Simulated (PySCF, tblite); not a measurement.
# CH₇AsB₂N₂: geometry, infrared bands and NMR shifts

What infrared bands and NMR shifts should CH₇AsB₂N₂ (`NB1CNB[AsH]1`) show?

The runs use tblite 0.8.0 and PySCF 2.14.0, with density-fitted response routines of our own; the level of theory stands in each step. All values are computed, except where a source is named. Atoms count from 0, in the outputs and in this text.

### Step 1. The molecule as given

13 atoms, charge 0, multiplicity 1; geometry from: force field or distance geometry start.

Bonds of the start (Å): N0–B1 1.51, B1–C2 1.61, C2–N3 1.46, N3–B4 1.52, B4–As5 2.03, As5–B1 2.01, N0–H6 1.04, N0–H7 1.05, C2–H8 1.11, C2–H9 1.10, N3–H10 1.04, B4–H11 1.18, As5–H12 1.57.

### Step 2. Geometry optimisation with GFN2-xTB

What the job is given:

```
{"job": {"kind": "relax", "xc": "GFN2-xTB", "basis": "xTB"}, "charge": 0, "multiplicity": 1}
N     -1.812000    -0.909700    -1.032600
B     -0.583500    -0.181300    -0.536600
C      0.678200    -0.993500     0.052300
N      1.727800    -0.062900     0.470300
B      1.120100     1.302200     0.762600
As    -0.544400     1.815200    -0.284900
H     -2.196000    -1.461000    -0.235900
H     -2.530800    -0.176700    -1.254100
H      0.339000    -1.597200     0.919400
H      1.048600    -1.684100    -0.726700
H      2.393100     0.056600    -0.318200
H      1.809800     2.163700     1.170300
H     -1.454400     1.729200     0.996200
```

Command:

```bash
$ OMP_NUM_THREADS=1 python probes_run.py task.json out
```

This one command runs all jobs of the session in turn.

**Question.** This job is followed by: GFN2-xTB harmonic vibrations, gas phase; GIAO PBE0/pcSseg-1 NMR shielding, non-relativistic, gas phase. Predict these results of the whole session: strongest single infrared mode (GFN2-xTB); zero-point energy (GFN2-xTB); 13C shifts against TMS (PBE0/pcSseg-1); 1H shifts against TMS (PBE0/pcSseg-1, means over atoms taken as alike); 15N shifts against NH3 (PBE0/pcSseg-1); 11B shifts against BF3·OEt2 (PBE0/pcSseg-1); 75As shifts against AsH3 (PBE0/pcSseg-1); surface potential, least and greatest.

The runs gave:

| quantity | value |
| --- | --- |
| strongest single infrared mode (GFN2-xTB) | 1760 cm⁻¹, 928 km/mol |
| zero-point energy (GFN2-xTB) | 58.6 kcal/mol |
| 13C shifts against TMS (PBE0/pcSseg-1) | 50.4 ppm |
| 1H shifts against TMS (PBE0/pcSseg-1, means over atoms taken as alike) | 5.80, 5.45, 4.66, 3.32, 1.93 ppm |
| 15N shifts against NH3 (PBE0/pcSseg-1) | 154.8, 113.8 ppm |
| 11B shifts against BF3·OEt2 (PBE0/pcSseg-1) | 57.9, 47.8 ppm |
| 75As shifts against AsH3 (PBE0/pcSseg-1) | 65 ppm |
| surface potential, least and greatest | -1.15 V and 1.86 V |

What this shows: Over 86 steps the energy fell by 1.975 eV; of the close pairs, N3–B4 changed most, 1.523 to 1.378 Å. All 33 modes are real, so the xTB geometry is a minimum. The strongest single mode, at 1760 cm⁻¹, moves mainly H12. Unscaled tight-binding wavenumbers are off by several per cent, some by more. Its intensities can rank the bands wrongly. At PBE0/pcSseg-1: The widest tensor belongs to N3: span 182 ppm, with a paramagnetic part of -206 ppm. Spin-orbit coupling is left out, which matters for shieldings and couplings at and beside the heavy atoms.

Wall time with 13 atoms in the input: PBE0/pcSseg-1 NMR shielding in PySCF, 33 s, on one thread of Arm Neoverse V1. The hosts were shared with other jobs.
